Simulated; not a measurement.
# BeCdO2: a trial structure relaxed, part 3 of 3

Aim: relax BeCdO2 from this start, MAX phase (211) type (P6_3/mmc, No. 194), and see where it ends.

DFT PBE, scalar-relativistic, plane waves, PAW.

### Step 4. Full relaxation

Input file input.yaml:

```yaml
crystal:
  lattice:
    - [2.897255273, 0.0, 0.0]
    - [-1.4486276365, 2.5090966677, 0.0]
    - [0.0, 0.0, 10.9887075729]
  atoms:
    - { symbol: Be, position: [0.3333333333, 0.6666666667, 0.75] }
    - { symbol: Be, position: [0.6666666667, 0.3333333333, 0.25] }
    - { symbol: Cd, position: [0.0, 0.0, 0.5] }
    - { symbol: Cd, position: [0.0, 0.0, 0.0] }
    - { symbol: O, position: [0.3333333333, 0.6666666667, 0.3517884225] }
    - { symbol: O, position: [0.6666666667, 0.3333333333, 0.8517884225] }
    - { symbol: O, position: [0.6666666667, 0.3333333333, 0.6482115775] }
    - { symbol: O, position: [0.3333333333, 0.6666666667, 0.1482115775] }
basis:
  ecutwfc: 420
kpoints:
  mp_grid: { grid: [12, 12, 4] }
hamiltonian:
  xc: pbe
scf:
  occupations: { method: gaussian, width: 0.01 }
output:
  forces: true
  stress: true
  eigenvalues: true
relax:
  adjacent_minimum: "off"
  f_tol: 0.01
  max_steps: 80
  cell: { stress_tol: 0.05 }
```

Command:

```console
$ dft run input.yaml --threads 1 --pin off --max-ram 2560MiB --backend cpu --events-out ev --progress --plain --runs-dir out
```

What it wrote:

```text
Warning: RAYON_NUM_THREADS=1 ignored (pool sized by the plan → 1); use --threads N
[... 10 set-up lines as earlier in the session ...]
Crystal: 8 atoms, lattice volume = 79.882 Å³
Basis set: ecut = 420 eV, 1561 PW (Γ), exchange–correlation on 40×40×150 points (8 copies of the dense FFT grid, shifted against one another)
Bands: 42, of which v1, the nominal top of the filled ones, is band 34 counted from 1 (33 counted from 0)
[... 1 set-up line as earlier in the session ...]
Space group: P63/mmc (ITA 194), of the structure as read, at distance tolerance 4.3e-5 Å
k-points: 57 of 576
[... 10 set-up lines as earlier in the session ...]
SCF iter   1: F=—  HF=-18963.009261 eV  |F-HF|=—  |Δ(HF+E_count)|=         —  Δρ=4.70e-3  dr2=6.94e-3  ethr=1.77e-3  ⟨swp⟩=6.1  Hψ=9151  notcnv=0
preconditioner: auto → Resta (q_TF=auto, 2.656 Å⁻¹)  ε∞=5.7  [insulator: Δε(μ)=0.289 eV  Ē_g=13.872 eV  σ=0.010 eV  W_gap=1.00  n_scr=26 (ndim 8)  ℏωp=30.0 eV  f_vac=0.000  D(μ)=0.00/eV (n_scr^D=0)  ε∞_Penn≈5.7]
SCF iter   2: F=—  HF=-18963.008451 eV  |F-HF|=—  |Δ(HF+E_count)|=   8.10e-4  Δρ=2.13e-3  dr2=1.40e-3  ethr=1.02e-5  ⟨swp⟩=2.1  Hψ=4150  notcnv=0  defer=195
SCF iter   3: F=—  HF=-18963.008520 eV  |F-HF|=—  |Δ(HF+E_count)|=   6.85e-5  Δρ=3.63e-4  dr2=6.73e-5  ethr=2.06e-6  ⟨swp⟩=2.0  Hψ=3317  notcnv=0  defer=195
SCF iter   4: F=—  HF=-18963.008573 eV  |F-HF|=—  |Δ(HF+E_count)|=   5.28e-5  Δρ=8.43e-5  dr2=4.02e-6  ethr=9.89e-8  ⟨swp⟩=2.9  Hψ=4199  notcnv=0  defer=195
SCF iter   5: F=—  HF=-18963.008574 eV  |F-HF|=—  |Δ(HF+E_count)|=   1.35e-6  Δρ=3.14e-5  dr2=5.29e-7  ethr=5.91e-9  ⟨swp⟩=2.0  Hψ=3658  notcnv=0  defer=195
SCF iter   6: F=-18963.008574 eV  HF=-18963.008574 eV  |F-HF|=9.76e-9  |Δ(HF+E_count)|=   3.74e-8  Δρ=6.29e-6  dr2=2.25e-8  ethr=1.47e-10  ⟨swp⟩=8.2  Hψ=9301  notcnv=0
SCF 1 converged in 6 iterations: F = -18963.008574 eV  dr2 = 2.25e-8
relax step   1: F+E_penalty+E_count = -18963.00857407 eV  Δ(F+E_penalty+E_count) = +0.000e0 eV  max|allowed force component| = 1.535e-2 eV/Å  Δτ_max = 0.0000 Å  P = +0.014 GPa  Ω = 79.882 Å³  (6 SCF iters, dr2 threshold 1.00e-7 eV, accepted)
Crystal: 8 atoms, lattice volume = 79.890 Å³
[... 2 set-up lines as earlier in the session ...]
iter 1 solved again at ethr=1.09e-8 eV; its pass at ethr=3.10e-3 eV (dr2=7.44e-6 eV) is discarded
SCF iter   1: F=—  HF=-18963.008567 eV  |F-HF|=—  |Δ(HF+E_count)|=         —  Δρ=1.24e-4  dr2=7.76e-6  ethr=1.09e-8  ⟨swp⟩=2.0  Hψ=9931  notcnv=0
preconditioner: auto → Resta (q_TF=auto, 2.656 Å⁻¹)  ε∞=5.7  [insulator: Δε(μ)=0.257 eV  Ē_g=13.873 eV  σ=0.010 eV  W_gap=1.00  n_scr=26 (ndim 8)  ℏωp=30.0 eV  f_vac=0.000  D(μ)=0.00/eV (n_scr^D=0)  ε∞_Penn≈5.7]
SCF iter   2: F=—  HF=-18963.008577 eV  |F-HF|=—  |Δ(HF+E_count)|=   9.89e-6  Δρ=5.26e-5  dr2=1.37e-6  ethr=1.09e-8  ⟨swp⟩=2.7  Hψ=3673  notcnv=0
SCF iter   3: F=—  HF=-18963.008577 eV  |F-HF|=—  |Δ(HF+E_count)|=   2.31e-7  Δρ=1.03e-5  dr2=5.87e-8  ethr=2.01e-9  ⟨swp⟩=2.1  Hψ=2951  notcnv=0
iter 4 did not close the SCF: its close was put off for the readings that it lacked (scf_convergence_deferred on its scf_iter line)
SCF iter   4: F=-18963.008577 eV  HF=-18963.008577 eV  |F-HF|=9.57e-10  |Δ(HF+E_count)|=   2.22e-9  Δρ=2.48e-6  dr2=3.54e-9  ethr=8.63e-11  ⟨swp⟩=2.5  Hψ=3865  notcnv=0
iter 5 did not close the SCF: its close was put off for the readings that it lacked (scf_convergence_deferred on its scf_iter line)
SCF iter   5: F=-18963.008577 eV  HF=-18963.008577 eV  |F-HF|=6.18e-11  |Δ(HF+E_count)|=  6.18e-11  Δρ=7.97e-7  dr2=2.53e-10  ethr=5.21e-12  ⟨swp⟩=2.0  Hψ=3968  notcnv=0
SCF iter   6: F=-18963.008577 eV  HF=-18963.008577 eV  |F-HF|=1.09e-11  |Δ(HF+E_count)|=  8.37e-11  Δρ=1.07e-7  dr2=7.29e-12  ethr=1.00e-12  ⟨swp⟩=1.0  Hψ=5016  notcnv=0
SCF 2 converged in 6 iterations: F = -18963.008577 eV  dr2 = 7.29e-12
relax step   2: F+E_penalty+E_count = -18963.00857662 eV  Δ(F+E_penalty+E_count) = -2.555e-6 eV  max|allowed force component| = 5.157e-3 eV/Å  Δτ_max = 0.0007 Å  P = -0.029 GPa  Ω = 79.890 Å³  energy of the carried Pulay correction = -3.004e-5 eV  (6 SCF iters, dr2 threshold 1.47e-8 eV, accepted)
Initial wavefunctions: pseudopotential atomic-orbital guess (no wavefunctions were taken with the density)
iter 1 solved again at ethr=7.53e-8 eV; its pass at ethr=3.10e-3 eV (dr2=5.12e-5 eV) is discarded
SCF iter   1: F=—  HF=-18963.008489 eV  |F-HF|=—  |Δ(HF+E_count)|=         —  Δρ=3.42e-6  dr2=2.88e-9  ethr=7.53e-8  ⟨swp⟩=3.1  Hψ=15686  notcnv=0
eigensolver tolerance schedule: the retry pair's looser diagonalisation over-reported the residual by 17782.60 of it (diagonalisation noise at 0.76 of the residual, at the tolerance the schedule requests for it); recorded, not acted on — ethr = c·dr2/N_el stays at c = 1.0e-1
preconditioner: auto → Resta (q_TF=auto, 2.656 Å⁻¹)  ε∞=5.7  [insulator: Δε(μ)=0.258 eV  Ē_g=13.873 eV  σ=0.010 eV  W_gap=1.00  n_scr=26 (ndim 8)  ℏωp=30.0 eV  f_vac=0.000  D(μ)=0.00/eV (n_scr^D=0)  ε∞_Penn≈5.7]
SCF iter   2: F=—  HF=-18963.008522 eV  |F-HF|=—  |Δ(HF+E_count)|=   3.32e-5  Δρ=1.69e-6  dr2=6.03e-10  ethr=4.24e-12  ⟨swp⟩=3.0  Hψ=5023  notcnv=0
SCF iter   3: F=—  HF=-18963.008522 eV  |F-HF|=—  |Δ(HF+E_count)|=  7.46e-10  Δρ=9.21e-7  dr2=1.79e-10  ethr=1.00e-12  ⟨swp⟩=1.4  Hψ=2486  notcnv=0
iter 4 did not close the SCF: its close was put off for the readings that it lacked (scf_convergence_deferred on its scf_iter line)
SCF iter   4: F=-18963.008522 eV  HF=-18963.008522 eV  |F-HF|=0.00e0  |Δ(HF+E_count)|=  3.53e-10  Δρ=5.51e-8  dr2=1.96e-12  ethr=1.00e-12  ⟨swp⟩=1.9  Hψ=2871  notcnv=0
iter 5 did not close the SCF: its close was put off for the readings that it lacked (scf_convergence_deferred on its scf_iter line)
SCF iter   5: F=-18963.008522 eV  HF=-18963.008522 eV  |F-HF|=3.64e-12  |Δ(HF+E_count)|=  7.28e-12  Δρ=2.43e-8  dr2=5.00e-13  ethr=1.00e-12  ⟨swp⟩=1.0  Hψ=2394  notcnv=0
iter 6 did not close the SCF: its close was put off for the readings that it lacked (scf_convergence_deferred on its scf_iter line)
SCF iter   6: F=-18963.008522 eV  HF=-18963.008522 eV  |F-HF|=1.09e-11  |Δ(HF+E_count)|=  7.28e-12  Δρ=1.11e-8  dr2=1.23e-13  ethr=1.00e-12  ⟨swp⟩=1.0  Hψ=2394  notcnv=0
iter 7 did not close the SCF: its close was put off for the readings that it lacked (scf_convergence_deferred on its scf_iter line)
SCF iter   7: F=-18963.008522 eV  HF=-18963.008522 eV  |F-HF|=7.28e-12  |Δ(HF+E_count)|=  7.28e-12  Δρ=3.11e-9  dr2=9.50e-15  ethr=1.00e-12  ⟨swp⟩=1.0  Hψ=2394  notcnv=0
SCF iter   8: F=-18963.008522 eV  HF=-18963.008522 eV  |F-HF|=3.64e-12  |Δ(HF+E_count)|=  7.28e-12  Δρ=9.32e-10  dr2=9.91e-16  ethr=1.00e-12  ⟨swp⟩=1.0  Hψ=5016  notcnv=0
SCF 3 converged in 8 iterations: F = -18963.008522 eV  dr2 = 9.91e-16
relax step   3: F+E_penalty+E_count = -18963.00852237 eV  Δ(F+E_penalty+E_count) = +5.425e-5 eV  max|allowed force component| = 5.156e-3 eV/Å  Δτ_max = 0.0000 Å  P = -0.029 GPa  Ω = 79.890 Å³  stress off target by 6.10e-2 GPa  SCF on the basis re-selected at this cell (its energy is not comparable with the rows above)  (8 SCF iters)
basis re-selected at this cell: Δ(F+E_penalty+E_count) = +5.425e-5 eV, ΔP = +0.000 GPa vs the last step (what re-selecting the basis moved, of the pressure what is left beyond the Pulay correction that the steps carried, after the strain that the cell walked since its last selection, with what the two solves' SCF thresholds leave and, on support functions, any second-order correction that the steps lacked; it is no measure of the basis error at this ecutwfc). This SCF's stress stands 6.10e-2 GPa from its target on what of the cell is left free (relax.cell.stress_tol is 5.00e-2 GPa) and its largest allowed force component is 5.16e-3 eV/Å (relax.f_tol is 1.00e-2 eV/Å): not within both, so this SCF does not close the relaxation
Crystal: 8 atoms, lattice volume = 79.873 Å³
iter 1 solved again at ethr=3.41e-9 eV; its pass at ethr=3.10e-3 eV (dr2=2.32e-6 eV) is discarded
SCF iter   1: F=—  HF=-18963.008572 eV  |F-HF|=—  |Δ(HF+E_count)|=         —  Δρ=5.92e-5  dr2=2.14e-6  ethr=3.41e-9  ⟨swp⟩=2.2  Hψ=9975  notcnv=0
preconditioner: auto → Resta (q_TF=auto, 2.656 Å⁻¹)  ε∞=5.7  [insulator: Δε(μ)=0.256 eV  Ē_g=13.875 eV  σ=0.010 eV  W_gap=1.00  n_scr=26 (ndim 8)  ℏωp=30.0 eV  f_vac=0.000  D(μ)=0.00/eV (n_scr^D=0)  ε∞_Penn≈5.7]
SCF iter   2: F=—  HF=-18963.008583 eV  |F-HF|=—  |Δ(HF+E_count)|=   1.10e-5  Δρ=3.27e-5  dr2=6.66e-7  ethr=3.15e-9  ⟨swp⟩=1.0  Hψ=2394  notcnv=0
SCF iter   3: F=—  HF=-18963.008583 eV  |F-HF|=—  |Δ(HF+E_count)|=   1.13e-7  Δρ=6.12e-6  dr2=3.67e-8  ethr=9.80e-10  ⟨swp⟩=2.0  Hψ=2867  notcnv=0
iter 4 did not close the SCF: its close was put off for the readings that it lacked (scf_convergence_deferred on its scf_iter line)
SCF iter   4: F=-18963.008583 eV  HF=-18963.008583 eV  |F-HF|=4.84e-10  |Δ(HF+E_count)|=   5.88e-9  Δρ=2.29e-6  dr2=2.72e-9  ethr=5.40e-11  ⟨swp⟩=2.0  Hψ=3884  notcnv=0
iter 5 did not close the SCF: its close was put off for the readings that it lacked (scf_convergence_deferred on its scf_iter line)
SCF iter   5: F=-18963.008583 eV  HF=-18963.008583 eV  |F-HF|=3.64e-11  |Δ(HF+E_count)|=  7.49e-10  Δρ=4.89e-7  dr2=1.34e-10  ethr=4.01e-12  ⟨swp⟩=3.0  Hψ=4532  notcnv=0
SCF iter   6: F=-18963.008583 eV  HF=-18963.008583 eV  |F-HF|=3.64e-12  |Δ(HF+E_count)|=  1.09e-11  Δρ=1.37e-7  dr2=8.49e-12  ethr=1.00e-12  ⟨swp⟩=1.9  Hψ=5218  notcnv=0
SCF 4 converged in 6 iterations: F = -18963.008583 eV  dr2 = 8.49e-12
relax step   4: F+E_penalty+E_count = -18963.00858285 eV  Δ(F+E_penalty+E_count) = -6.047e-5 eV  max|allowed force component| = 6.273e-3 eV/Å  Δτ_max = 0.0004 Å  P = +0.011 GPa  Ω = 79.873 Å³  energy of the carried Pulay correction = +6.329e-5 eV  (6 SCF iters, dr2 threshold 9.30e-9 eV, rejected (line search))
Crystal: 8 atoms, lattice volume = 79.870 Å³
iter 1 solved again at ethr=4.03e-10 eV; its pass at ethr=3.10e-3 eV (dr2=2.74e-7 eV) is discarded
SCF iter   1: F=—  HF=-18963.008595 eV  |F-HF|=—  |Δ(HF+E_count)|=         —  Δρ=3.54e-5  dr2=3.75e-7  ethr=4.03e-10  ⟨swp⟩=2.6  Hψ=10095  notcnv=0
preconditioner: auto → Resta (q_TF=auto, 2.656 Å⁻¹)  ε∞=5.7  [insulator: Δε(μ)=0.257 eV  Ē_g=13.875 eV  σ=0.010 eV  W_gap=1.00  n_scr=26 (ndim 8)  ℏωp=30.0 eV  f_vac=0.000  D(μ)=0.00/eV (n_scr^D=0)  ε∞_Penn≈5.7]
SCF iter   2: F=—  HF=-18963.008606 eV  |F-HF|=—  |Δ(HF+E_count)|=   1.13e-5  Δρ=1.87e-5  dr2=1.13e-7  ethr=4.03e-10  ⟨swp⟩=2.1  Hψ=2954  notcnv=0
SCF iter   3: F=—  HF=-18963.008606 eV  |F-HF|=—  |Δ(HF+E_count)|=   1.58e-8  Δρ=2.42e-6  dr2=5.70e-9  ethr=1.66e-10  ⟨swp⟩=2.6  Hψ=3600  notcnv=0
SCF iter   4: F=—  HF=-18963.008606 eV  |F-HF|=—  |Δ(HF+E_count)|=   1.05e-9  Δρ=9.44e-7  dr2=6.11e-10  ethr=8.38e-12  ⟨swp⟩=2.2  Hψ=4005  notcnv=0
iter 5 did not close the SCF: its close was put off for the readings that it lacked (scf_convergence_deferred on its scf_iter line)
SCF iter   5: F=-18963.008606 eV  HF=-18963.008606 eV  |F-HF|=7.28e-12  |Δ(HF+E_count)|=  2.55e-11  Δρ=2.00e-7  dr2=2.36e-11  ethr=1.00e-12  ⟨swp⟩=2.8  Hψ=4016  notcnv=0
SCF iter   6: F=-18963.008606 eV  HF=-18963.008606 eV  |F-HF|=1.46e-11  |Δ(HF+E_count)|=    0.00e0  Δρ=5.58e-8  dr2=2.30e-12  ethr=1.00e-12  ⟨swp⟩=2.2  Hψ=6892  notcnv=0
SCF 5 converged in 6 iterations: F = -18963.008606 eV  dr2 = 2.30e-12
relax step   5: F+E_penalty+E_count = -18963.00860623 eV  Δ(F+E_penalty+E_count) = -8.386e-5 eV  max|allowed force component| = 2.072e-4 eV/Å  Δτ_max = 0.0003 Å  P = +0.010 GPa  Ω = 79.870 Å³  energy of the carried Pulay correction = +7.995e-5 eV  (6 SCF iters, accepted)
iter 1 solved again at ethr=7.53e-8 eV; its pass at ethr=3.10e-3 eV (dr2=5.12e-5 eV) is discarded
SCF iter   1: F=—  HF=-18963.008535 eV  |F-HF|=—  |Δ(HF+E_count)|=         —  Δρ=2.13e-6  dr2=2.19e-9  ethr=7.53e-8  ⟨swp⟩=3.0  Hψ=15682  notcnv=0
eigensolver tolerance schedule: the retry pair's looser diagonalisation over-reported the residual by 23330.55 of it (diagonalisation noise at 1.31 of the residual, at the tolerance the schedule requests for it); recorded, not acted on — ethr = c·dr2/N_el stays at c = 1.0e-1
SCF iter   2: F=—  HF=-18963.008557 eV  |F-HF|=—  |Δ(HF+E_count)|=   2.21e-5  Δρ=9.47e-7  dr2=4.11e-10  ethr=3.23e-12  ⟨swp⟩=3.0  Hψ=5343  notcnv=0
SCF iter   3: F=—  HF=-18963.008557 eV  |F-HF|=—  |Δ(HF+E_count)|=  6.91e-11  Δρ=6.10e-7  dr2=1.66e-10  ethr=1.00e-12  ⟨swp⟩=1.0  Hψ=2394  notcnv=0
iter 4 did not close the SCF: its close was put off for the readings that it lacked (scf_convergence_deferred on its scf_iter line)
SCF iter   4: F=-18963.008557 eV  HF=-18963.008557 eV  |F-HF|=7.28e-12  |Δ(HF+E_count)|=  6.18e-11  Δρ=5.58e-8  dr2=1.51e-12  ethr=1.00e-12  ⟨swp⟩=1.5  Hψ=2479  notcnv=0
iter 5 did not close the SCF: its close was put off for the readings that it lacked (scf_convergence_deferred on its scf_iter line)
SCF iter   5: F=-18963.008557 eV  HF=-18963.008557 eV  |F-HF|=3.64e-12  |Δ(HF+E_count)|=    0.00e0  Δρ=1.52e-8  dr2=1.42e-13  ethr=1.00e-12  ⟨swp⟩=1.0  Hψ=2394  notcnv=0
iter 6 did not close the SCF: its close was put off for the readings that it lacked (scf_convergence_deferred on its scf_iter line)
SCF iter   6: F=-18963.008557 eV  HF=-18963.008557 eV  |F-HF|=3.64e-12  |Δ(HF+E_count)|=  3.64e-12  Δρ=7.74e-9  dr2=5.90e-14  ethr=1.00e-12  ⟨swp⟩=1.0  Hψ=2394  notcnv=0
iter 7 did not close the SCF: its close was put off for the readings that it lacked (scf_convergence_deferred on its scf_iter line)
SCF iter   7: F=-18963.008557 eV  HF=-18963.008557 eV  |F-HF|=3.64e-12  |Δ(HF+E_count)|=  3.64e-12  Δρ=2.81e-9  dr2=6.91e-15  ethr=1.00e-12  ⟨swp⟩=1.0  Hψ=2394  notcnv=0
SCF iter   8: F=-18963.008557 eV  HF=-18963.008557 eV  |F-HF|=0.00e0  |Δ(HF+E_count)|=  3.64e-12  Δρ=8.57e-10  dr2=7.05e-16  ethr=1.00e-12  ⟨swp⟩=1.0  Hψ=5016  notcnv=0
SCF 6 converged in 8 iterations: F = -18963.008557 eV  dr2 = 7.05e-16
relax step   6: F+E_penalty+E_count = -18963.00855675 eV  Δ(F+E_penalty+E_count) = +4.948e-5 eV  max|allowed force component| = 2.029e-4 eV/Å  Δτ_max = 0.0000 Å  P = +0.009 GPa  Ω = 79.870 Å³  stress off target by 1.12e-2 GPa  SCF on the basis re-selected at this cell (its energy is not comparable with the rows above)  (8 SCF iters)
basis re-selected at this cell: Δ(F+E_penalty+E_count) = +4.948e-5 eV, ΔP = -0.001 GPa vs the last step (what re-selecting the basis moved, of the pressure what is left beyond the Pulay correction that the steps carried, after the strain that the cell walked since its last selection, with what the two solves' SCF thresholds leave and, on support functions, any second-order correction that the steps lacked; it is no measure of the basis error at this ecutwfc). This SCF's stress stands 1.12e-2 GPa from its target on what of the cell is left free (relax.cell.stress_tol is 5.00e-2 GPa) and its largest allowed force component is 2.03e-4 eV/Å (relax.f_tol is 1.00e-2 eV/Å): within both
SCF converged after 8 iterations
Free energy (F): -18963.008557 eV
Harris-Foulkes:  -18963.008557 eV  (|F-HF|=0.00e0)
Internal energy: -18963.008557 eV  (E = F + TS)
E sigma→0 (E₀):  -18963.008557 eV
Fermi energy:    11.650105 eV
--- Per-component energies (eV) ---
  E_band       = -741.417503
  E_kinetic    = 1746.639065
  E_local      = -8324.158660  (includes V_loc(G=0)·N_el)
  E_nonlocal   = 269.702294
  E_hartree    = 3827.855806
  E_xc         = -687.257650
  E_vxc        = -860.846234  (∫ρ·V_xc dr)
  E_paw        = -8918.917721  (= ΣΔE_a)
  E_vpaw       = -1228.475217  (= ΣTr[D̂ρ^β])
  E_aug_tail   = 0.009637  (compensation charges beyond the density's cutoff)
  E_ewald      = -6876.881328
  E_smearing   = -0.000000  (= −TS)
  E_closure    = -0.000000  (closes the sum)
  Σ components = -18963.008557   (vs F -18963.008557, Δ=0.00e0)
--- Forces (eV/Å), atoms counted from 1 ---
  atom   1  Be     0.00000000     0.00000000    -0.00000000
  atom   2  Be     0.00000000     0.00000000     0.00000000
  atom   3  Cd    -0.00000000    -0.00000000     0.00000000
  atom   4  Cd     0.00000000    -0.00000000    -0.00000000
  atom   5  O      0.00000000    -0.00000000    -0.00020295
  atom   6  O     -0.00000000     0.00000000    -0.00020295
  atom   7  O     -0.00000000     0.00000000     0.00020295
  atom   8  O      0.00000000    -0.00000000     0.00020295
  max |Σ_I F_I| component: 5.78e-17 eV/Å
--- Stress (GPa, compression-positive) ---
        0.011175      -0.000000      -0.000000
        0.000000       0.011175      -0.000000
        0.000000      -0.000000       0.003197
  P = ⅓ Tr σ = 0.0085 GPa (0.085 kbar)
--- Band table (eV; the first three rows and the last of 57) ---
  k-point 0: bands = ["-90.0173", "-90.0173", "-51.1404", "-51.1404", "-51.1404", "-51.1404", "-50.9907", "-50.9907", "-7.2327", "-6.9805", "-6.1914", "-5.8288", "2.5018", "2.7742", "3.3684", "3.3684", "3.3739", "3.3739", "4.3329", "4.3329", "4.3382", "4.3382", "5.0304", "6.3001", "7.0443", "9.9457", "9.9457", "9.9525", "10.3030", "10.3030", "10.7156", "10.7156", "11.1001", "11.1001", "11.7785", "14.0767", "15.5843", "17.2650", "18.4905", "20.6072", "22.3567", "22.3567"]
  k-point 1: bands = ["-90.0173", "-90.0173", "-51.1404", "-51.1404", "-51.1404", "-51.1404", "-50.9907", "-50.9907", "-7.2040", "-7.0295", "-6.1267", "-5.8742", "2.5448", "2.7377", "3.3692", "3.3692", "3.3731", "3.3731", "4.3336", "4.3336", "4.3375", "4.3375", "5.1215", "5.8757", "7.6256", "9.4533", "9.9821", "9.9821", "10.2203", "10.2203", "10.8025", "10.8025", "11.0597", "11.0597", "12.2370", "13.7364", "15.8579", "16.9435", "18.8623", "20.2465", "22.3938", "22.3938"]
  k-point 2: bands = ["-90.0173", "-90.0173", "-51.1404", "-51.1404", "-51.1404", "-51.1404", "-50.9907", "-50.9907", "-7.1259", "-7.1259", "-5.9917", "-5.9917", "2.6445", "2.6445", "3.3711", "3.3711", "3.3711", "3.3711", "4.3356", "4.3356", "4.3356", "4.3356", "5.4038", "5.4038", "8.5427", "8.5427", "10.0839", "10.0839", "10.0839", "10.0839", "10.9489", "10.9489", "10.9489", "10.9489", "13.0264", "13.0264", "16.3876", "16.3876", "19.5522", "19.5522", "22.4866", "22.4866"]
  k-point 56: bands = ["-90.0099", "-90.0099", "-51.1955", "-51.1955", "-51.1955", "-51.1955", "-50.9804", "-50.9804", "-6.0073", "-6.0073", "-4.9851", "-4.9851", "3.4132", "3.4132", "3.4180", "3.4180", "3.4941", "3.4941", "3.8192", "3.8192", "3.9636", "3.9636", "6.7425", "6.7425", "7.3364", "7.3364", "7.5280", "7.5280", "8.3160", "8.3160", "8.8153", "8.8153", "10.9303", "10.9303", "17.1562", "17.1562", "18.0989", "18.0989", "18.2204", "18.2204", "19.6754", "19.6754"]
--- Relaxed structure (4 steps of the walk, 3 accepted, 2 SCFs on fresh bases) ---
  F+E_penalty+E_count = -18963.00855675 eV   max|allowed force component| = 2.029e-4 eV/Å   (the final SCF, on the basis selected at the relaxed cell)
  cell:  # Å, volume = 79.8696 Å³
    - [2.896648326660354, 0.0, -1.0931777309763143e-34]
    - [-1.448324163330177, 2.508571036717552, 9.089136835398175e-35]
    - [-2.610572673501723e-34, 1.586818683893204e-34, 10.991556269299723]
  atoms:
    - { symbol: Be, position: [0.3333333333333333, 0.6666666666666666, 0.75] }
    - { symbol: Be, position: [0.6666666666666666, 0.3333333333333333, 0.24999999999999997] }
    - { symbol: Cd, position: [-7.975667594183833e-36, -8.805170712156879e-35, 0.49999999999999994] }
    - { symbol: Cd, position: [1.4693177032362323e-35, -7.525872356701622e-35, -1.8499710361059597e-21] }
    - { symbol: O, position: [0.3333333333333333, 0.6666666666666666, 0.351699255230292] }
    - { symbol: O, position: [0.6666666666666666, 0.3333333333333333, 0.851699255230292] }
    - { symbol: O, position: [0.6666666666666666, 0.3333333333333333, 0.6483007447697079] }
    - { symbol: O, position: [0.3333333333333333, 0.6666666666666666, 0.14830074476970792] }
```

Wall time 66 s (1 thread of Arm Neoverse V1, shared host); peak memory 0.43 GiB.

The steps of the relaxation:

```
step  E - E(step 1) (eV/cell)  largest force component (eV/Å)  pressure (GPa)  volume (Å³)
   1                   0.0000                          0.0154            0.01        79.88
   2                   0.0000                          0.0052           -0.03        79.89
   3                   0.0001                          0.0052           -0.03        79.89
   4                   0.0000                          0.0063            0.01        79.87
   5                   0.0000                          0.0002            0.01        79.87
   6                   0.0000                          0.0002            0.01        79.87
```

Step 1 is the start. Steps 3, 6 each repeat the geometry before them on a plane-wave basis chosen anew, so the energy can jump there without any move. Step 4 was tried and not accepted.

|  | before | after | change |
| --- | --- | --- | --- |
| a (Å) | 2.897 | 2.897 | 0.0 % |
| b (Å) | 2.897 | 2.897 | 0.0 % |
| c (Å) | 10.989 | 10.992 | 0.0 % |
| volume (Å³/atom) | 9.99 | 9.98 | 0.0 % |
| shortest distance (Å) | 2.012 | 2.012 | 0.0 % |
| space group (0.01 Å) | P6_3/mmc | P6_3/mmc | same |

Forces and stress were held to the start's 24 operations: a distortion of lower symmetry was not tested.

### Step 5. Results

What follows sums up all 3 parts. Changes of volume or cell count from the first structure of part 1.

Formation energies count from the elements, computed with the same settings in runs not shown here.

| quantity | value |
| --- | --- |
| cell | a = 2.897 Å, b = 2.897 Å, c = 10.992 Å, α = 90.00°, β = 90.00°, γ = 120.00° |
| space group | P6_3/mmc (No. 194) |
| volume | 9.98 Å³/atom |
| gap on the mesh | 0.26 eV |
| formation energy from the elements | -1.088 eV/atom |

**Reading.** The space group stayed P6_3/mmc, and from the first guess the volume went from 10.91 to 9.98 Å³/atom. With -1.09 eV/atom it lies under the elements, which doesn't yet make it stable against other compounds of them.
